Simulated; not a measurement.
**IrRh2: further runs on a relaxed guess**

The task, for IrRh2: compute bands, density of states and charges and see how the gap depends on the level of theory.

Method: DFT PBE, scalar-relativistic, plane waves, PAW, unless a step names another level.

## Step 1: Starting point

The structure is trigonal, space group P-3m1 (No. 164). Conventional cell: a = 2.733 Å, b = 2.733 Å, c = 13.220 Å, α = 90.00°, β = 90.00°, γ = 120.00°. Around Ir (site symmetry 3m) lie 3 Rh at 2.72 Å and 9 Ir at 2.72 to 2.73 Å. Rh (site symmetry 3m) has 9 Rh at 2.71 to 2.73 Å and 3 Ir at 2.72 Å in its first shell of neighbours. Around Rh (site symmetry 3m) lie 12 Rh at 2.69 to 2.73 Å.

Structure file:

```cif
data_structure
_symmetry_space_group_name_H-M 'P 1'
_symmetry_Int_Tables_number 1
_cell_length_a 2.7334
_cell_length_b 2.7334
_cell_length_c 13.2199
_cell_angle_alpha 90.000
_cell_angle_beta 90.000
_cell_angle_gamma 120.000
_cell_volume 85.54
loop_
_atom_site_label
_atom_site_type_symbol
_atom_site_fract_x
_atom_site_fract_y
_atom_site_fract_z
_atom_site_occupancy
Ir1 Ir 0.33333 0.66667 0.41640 1
Ir2 Ir 0.66667 0.33333 0.58360 1
Rh1 Rh 0.33333 0.66667 0.75073 1
Rh2 Rh 0.33333 0.66667 0.08261 1
Rh3 Rh 0.66667 0.33333 0.91739 1
Rh4 Rh 0.66667 0.33333 0.24927 1
```

The cell was relaxed beforehand at this level, from a generated guess; it is a trial structure. At a tolerance of 0.05 Å it has space group P-3m1 (No. 164); it has 14.26 Å³/atom, an uncorrected energy of +0.04 eV/atom over the elements.

## Step 2: Bands, states and charges

The input, input.yaml:

```yaml
crystal:
  lattice:
    - [2.7334276577, 0.0, 0.0]
    - [-1.3667138289, 2.3672177909, 0.0]
    - [0.0, 0.0, 13.2198980662]
  atoms:
    - { symbol: Ir, position: [0.3333333333, 0.6666666667, 0.4163975395] }
    - { symbol: Ir, position: [0.6666666667, 0.3333333333, 0.5836024605] }
    - { symbol: Rh, position: [0.3333333333, 0.6666666667, 0.7507334089] }
    - { symbol: Rh, position: [0.3333333333, 0.6666666667, 0.0826126454] }
    - { symbol: Rh, position: [0.6666666667, 0.3333333333, 0.9173873546] }
    - { symbol: Rh, position: [0.6666666667, 0.3333333333, 0.2492665911] }
basis:
  ecutwfc: 420
kpoints:
  mp_grid: { grid: [18, 18, 4] }
  band_path:
    path:
      - [[0.0, 0.0, 0.0], [0.5, 0.0, 0.0], [0.33333333, 0.33333333, 0.0], [0.0, 0.0, 0.0], [0.0, 0.0, 0.5], [0.5, 0.0, 0.5], [0.33333333, 0.33333333, 0.5], [0.0, 0.0, 0.5]]
      - [[0.5, 0.0, 0.5], [0.5, 0.0, 0.0]]
      - [[0.33333333, 0.33333333, 0.5], [0.33333333, 0.33333333, 0.0]]
    npoints: 14
hamiltonian:
  xc: pbe
scf:
  occupations: { method: gaussian, width: 0.1 }
  n_extra_bands: 15
output:
  forces: true
  stress: true
  eigenvalues: true
  populations: true
  dos: { projected: true, de: 0.02, nscf_kmesh: { grid: [22, 22, 5] } }
  bader: true
  write_density: true
  write_potential: true
  elf: true
  volumetric_format: npy
```

Launch:

```console
$ dft run input.yaml --threads 1 --pin off --max-ram 2560MiB --backend cpu --events-out ev --progress --plain --runs-dir out
```

The program printed, cut to the lines that bear on the results:

```text
Warning: RAYON_NUM_THREADS=1 ignored (pool sized by the plan → 1); use --threads N
scf.n_extra_bands = 15 over 51 filled bands (N_el = 102.0): the run solves 66 bands
[...]
Pseudopotentials: kind: paw
Pseudopotential: Ir, paw, valence charge 17, recommended cutoff 420 eV (normal), Ir.paw
Pseudopotential: Rh, paw, valence charge 17, recommended cutoff 420 eV (normal), Rh.paw
Functional definition: PBE
[...]
Crystal: 6 atoms, lattice volume = 85.541 Å³
Basis set: ecut = 420 eV, 1695 PW (Γ), exchange–correlation on 40×40×180 points (8 copies of the dense FFT grid, shifted against one another)
Bands: 66, of which v1, the nominal top of the filled ones, is band 51 counted from 1 (50 counted from 0)
Symmetry: 12 space group operations
Space group: P-3m1 (ITA 164), of the structure as read, at distance tolerance 4.4e-5 Å
k-points: 138 of 1296
[...]
SCF iter   1: F=—  HF=-49481.951126 eV  |F-HF|=—  |Δ(HF+E_count)|=         —  Δρ=9.27e-3  dr2=1.58e-1  ethr=1.77e-3  ⟨swp⟩=5.7  Hψ=30329  notcnv=0  defer=320
[...]
SCF iter   7: F=-49481.958526 eV  HF=-49481.958526 eV  |F-HF|=5.22e-8  |Δ(HF+E_count)|=   7.41e-8  Δρ=6.64e-6  dr2=6.11e-8  ethr=9.80e-11  ⟨swp⟩=13.2  Hψ=57843  notcnv=0
[...]
NSCF: frozen V_eff on 129 k-points
NSCF: frozen V_eff on 236 k-points
SCF converged after 7 iterations
Free energy (F): -49481.958526 eV
[...]
E sigma→0 (E₀):  -49481.937282 eV
Entropy (-TS):   -0.042488 eV (-7.081 meV/atom)
Fermi energy:    22.865231 eV
[...]
--- Forces (eV/Å), atoms counted from 1 ---
  atom   1  Ir     0.00000000    -0.00000000     0.00071412
  atom   2  Ir    -0.00000000     0.00000000    -0.00071412
  atom   3  Rh     0.00000000    -0.00000000     0.00086079
  atom   4  Rh     0.00000000    -0.00000000     0.00029892
  atom   5  Rh    -0.00000000     0.00000000    -0.00029892
  atom   6  Rh    -0.00000000     0.00000000    -0.00086079
[...]
--- Stress (GPa, compression-positive) ---
        0.000001       0.000000       0.000000
        0.000000       0.000001      -0.000000
        0.000000      -0.000000      -0.006121
  P = ⅓ Tr σ = -0.0020 GPa (-0.020 kbar)
--- Band table (eV; the first three rows and the last of 138) ---
[...]
--- Löwdin populations: 6 sites ---
  site symbol       q [e]
     0     Ir     16.7575
     1     Ir     16.7575
     2     Rh     16.9338
     3     Rh     16.9040
     4     Rh     16.9040
     5     Rh     16.9338
  spilling = 0.007935 (of n_electrons = 102.000000)
--- Bader charges: 6 sites ---
  site symbol  charge [e]  shift [e]
     0     Ir     -0.0292     0.0001
     1     Ir     -0.0292     0.0001
     2     Rh      0.0327     0.0001
     3     Rh     -0.0036     0.0000
     4     Rh     -0.0036     0.0000
     5     Rh      0.0328     0.0001
  estimated error of the sums over rays = 1.5e-4 e
```

Run time: 2.9 min. Hardware: 1 thread of Intel Xeon Platinum 8259CL at 2.50GHz (Skylake/Cascade Lake), shared host; peak memory 1.1 GiB.

Site by site:

```csv
atom,Löwdin electrons,Bader charge (e),Bader volume (Å³)
Ir1,16.76,-0.03,14.7
Ir2,16.76,-0.03,14.7
Rh3,16.93,+0.03,13.9
Rh4,16.90,-0.00,14.2
Rh5,16.90,-0.00,14.2
Rh6,16.93,+0.03,13.9
```

The Löwdin counts miss 0.81 of the 102 electrons, which the atomic orbitals do not span, so they are no charges.

From bands.tsv, the levels nearest the Fermi level at the path's corners, in eV from the Fermi level:

```
point  band 47  band 48  band 49  band 50  band 51  band 52  band 53  band 54
    Γ    -2.38    -2.01    -2.01    -1.07    -1.07    -1.05    -1.05    -0.07
    M     0.46     0.54     0.58     0.62     0.63     0.73     0.94     1.13
    K    -1.24    -0.09    -0.09     0.10     0.10     0.23     0.27     0.27
    Γ    -2.38    -2.01    -2.01    -1.07    -1.07    -1.05    -1.05    -0.07
    A    -1.75    -1.75    -1.64    -1.64    -0.93    -0.45    -0.45    -0.43
    L     0.15     0.24     0.47     0.54     0.55     0.63     0.94     1.13
    H    -0.32    -0.27    -0.04    -0.04     0.04     0.04     0.28     0.28
    A    -1.75    -1.75    -1.64    -1.64    -0.93    -0.45    -0.45    -0.43
    L     0.15     0.24     0.47     0.54     0.55     0.63     0.94     1.13
    M     0.46     0.54     0.58     0.62     0.63     0.73     0.94     1.13
    H    -0.32    -0.27    -0.04    -0.04     0.04     0.04     0.28     0.28
    K    -1.24    -0.09    -0.09     0.10     0.10     0.23     0.27     0.27
```

States per cell in windows of 1 eV, from dos.tsv and pdos.tsv (zero at the Fermi level):

```csv
from,to,total,Ir 5d,Rh 5s,Rh 4d
-8,-7,1.40,0.65,0.16,0.10
-7,-6,3.38,2.07,0.49,0.44
-6,-5,7.40,2.17,0.88,4.13
-5,-4,8.60,2.33,0.44,5.57
-4,-3,8.84,2.68,0.27,5.60
-3,-2,10.40,2.44,0.34,7.26
-2,-1,6.68,1.51,0.22,4.66
-1,0,6.77,1.70,0.13,4.77
0,1,9.23,3.02,0.23,5.77
1,2,1.65,0.44,0.37,0.51
2,3,1.58,0.28,0.45,0.34
3,4,1.43,0.17,0.41,0.21
4,5,1.42,0.11,0.35,0.13
5,6,1.30,0.06,0.31,0.09
```

A further 49 or so states lie below the table's range.

Density in a lattice plane of the grid's cell (edges 2.73 and 13.22 Å, at 0.333 of the third edge), which holds Ir and Rh.

Ten even steps from '0' (0.24 e/Å³) to '9' (14.06 e/Å³):
```
000252
000484
000000
000000
010000
000000
000000
000464
000242
000000
000000
010000
000000
000121
000595
000121
000000
010000
000000
000000
```
Columns run along the first of these edges and rows up along the second, over one cell in 6 and 20 even steps from the bottom left corner. Atoms in the plane (fractional): Ir at (0.67, 0.58), Rh at (0.67, 0.92), Rh at (0.67, 0.25).

ELF in the same plane.

Values, 12 rows by 6 columns:
```
0.34 0.26 0.35 0.73 0.77 0.72
0.25 0.22 0.24 0.23 0.21 0.22
0.34 0.47 0.35 0.22 0.24 0.22
0.28 0.23 0.28 0.29 0.28 0.29
0.37 0.34 0.39 0.67 0.36 0.65
0.31 0.26 0.31 0.29 0.26 0.29
0.37 0.49 0.39 0.27 0.29 0.28
0.28 0.26 0.28 0.23 0.21 0.23
0.34 0.25 0.35 0.73 0.77 0.72
0.25 0.22 0.24 0.23 0.22 0.23
0.33 0.46 0.35 0.22 0.25 0.22
0.25 0.22 0.25 0.22 0.21 0.22
```
Columns run along the first of these edges and rows up along the second, over one cell in 6 and 12 even steps from the bottom left corner. Atoms in the plane (fractional): Ir at (0.67, 0.58), Rh at (0.67, 0.92), Rh at (0.67, 0.25).

Both are smooth fields of the valence electrons: close to the nuclei they are not physical.

## Step 3: Variant: basis.precision f64, dispersion d4, eigensolver.kind davidson, accuracy high, ecutwfc left out

The input, input.yaml:

```yaml
crystal:
  lattice:
    - [2.7334276577, 0.0, 0.0]
    - [-1.3667138289, 2.3672177909, 0.0]
    - [0.0, 0.0, 13.2198980662]
  atoms:
    - { symbol: Ir, position: [0.3333333333, 0.6666666667, 0.4163975395] }
    - { symbol: Ir, position: [0.6666666667, 0.3333333333, 0.5836024605] }
    - { symbol: Rh, position: [0.3333333333, 0.6666666667, 0.7507334089] }
    - { symbol: Rh, position: [0.3333333333, 0.6666666667, 0.0826126454] }
    - { symbol: Rh, position: [0.6666666667, 0.3333333333, 0.9173873546] }
    - { symbol: Rh, position: [0.6666666667, 0.3333333333, 0.2492665911] }
basis:
  precision: f64
kpoints:
  mp_grid: { grid: [18, 18, 4] }
hamiltonian:
  xc: pbe
  dispersion: d4
scf:
  occupations: { method: gaussian, width: 0.1 }
  eigensolver: { kind: davidson }
output:
  forces: true
  eigenvalues: true
  stress: true
accuracy: high
```

Launch:

```console
$ dft run input.yaml --threads 1 --pin off --max-ram 2560MiB --backend cpu --events-out ev --progress --plain --runs-dir out
```

The program printed, cut to the lines that bear on the results:

```text
Warning: RAYON_NUM_THREADS=1 ignored (pool sized by the plan → 1); use --threads N
[...]
[... 4 set-up lines as earlier in the session ...]
[...]
Crystal: 6 atoms, lattice volume = 85.541 Å³
Basis set: ecut = 420 eV, 1695 PW (Γ), exchange–correlation on 48×48×216 points (8 copies of the dense FFT grid, shifted against one another)
Bands: 62, of which v1, the nominal top of the filled ones, is band 51 counted from 1 (50 counted from 0)
[... 2 set-up lines as earlier in the session ...]
k-points: 138 of 1296
[...]
SCF iter   1: F=—  HF=-49487.068998 eV  |F-HF|=—  |Δ(HF+E_count)|=         —  Δρ=9.29e-3  dr2=1.55e-1  ethr=1.77e-3  ⟨swp⟩=6.2  Hψ=33105  notcnv=0
[...]
SCF iter  11: F=-49487.073455 eV  HF=-49487.073455 eV  |F-HF|=1.46e-11  |Δ(HF+E_count)|=    0.00e0  Δρ=7.46e-8  dr2=2.64e-12  ethr=1.90e-12 (applied; sched 1.00e-12)  ⟨swp⟩=2.0  Hψ=15834  notcnv=0
[...]
SCF converged after 11 iterations
Free energy (F): -49487.073455 eV
[...]
E sigma→0 (E₀):  -49487.052211 eV
Entropy (-TS):   -0.042488 eV (-7.081 meV/atom)
Fermi energy:    22.865239 eV
[...]
--- Forces (eV/Å), atoms counted from 1 ---
  atom   1  Ir     0.00000000    -0.00000000    -0.00258524
  atom   2  Ir    -0.00000000     0.00000000     0.00258524
  atom   3  Rh     0.00000000    -0.00000000    -0.01330465
  atom   4  Rh     0.00000000    -0.00000000     0.00743328
  atom   5  Rh    -0.00000000     0.00000000    -0.00743328
  atom   6  Rh    -0.00000000     0.00000000     0.01330465
[...]
--- Stress (GPa, compression-positive) ---
       -8.712305       0.000000       0.000000
        0.000000      -8.712305      -0.000000
        0.000000      -0.000000      -8.802543
  P = ⅓ Tr σ = -8.7424 GPa (-87.424 kbar)
--- Band table (eV; the first three rows and the last of 138) ---
[...]
```

Run time: 69 s. Hardware: 1 thread of Intel Xeon Platinum 8259CL at 2.50GHz (Skylake/Cascade Lake), shared host; peak memory 0.72 GiB.

```csv
run,ending,energy change,pressure (GPa),gap (eV),force (eV/Å),cycles,time
step 2,converged,0,0.0,0.00,0.00,7,2.9 min
variant,converged,-852.5 meV/atom (offset of the dispersion model),-8.7,0.00,0.01,11,69 s
```

Changing the arithmetic precision, dispersion term, solver and accuracy level moves the energy by -852.5 meV/atom, and the pressure goes from 0.0 to -8.7 GPa.

[end of part 1 of 2]
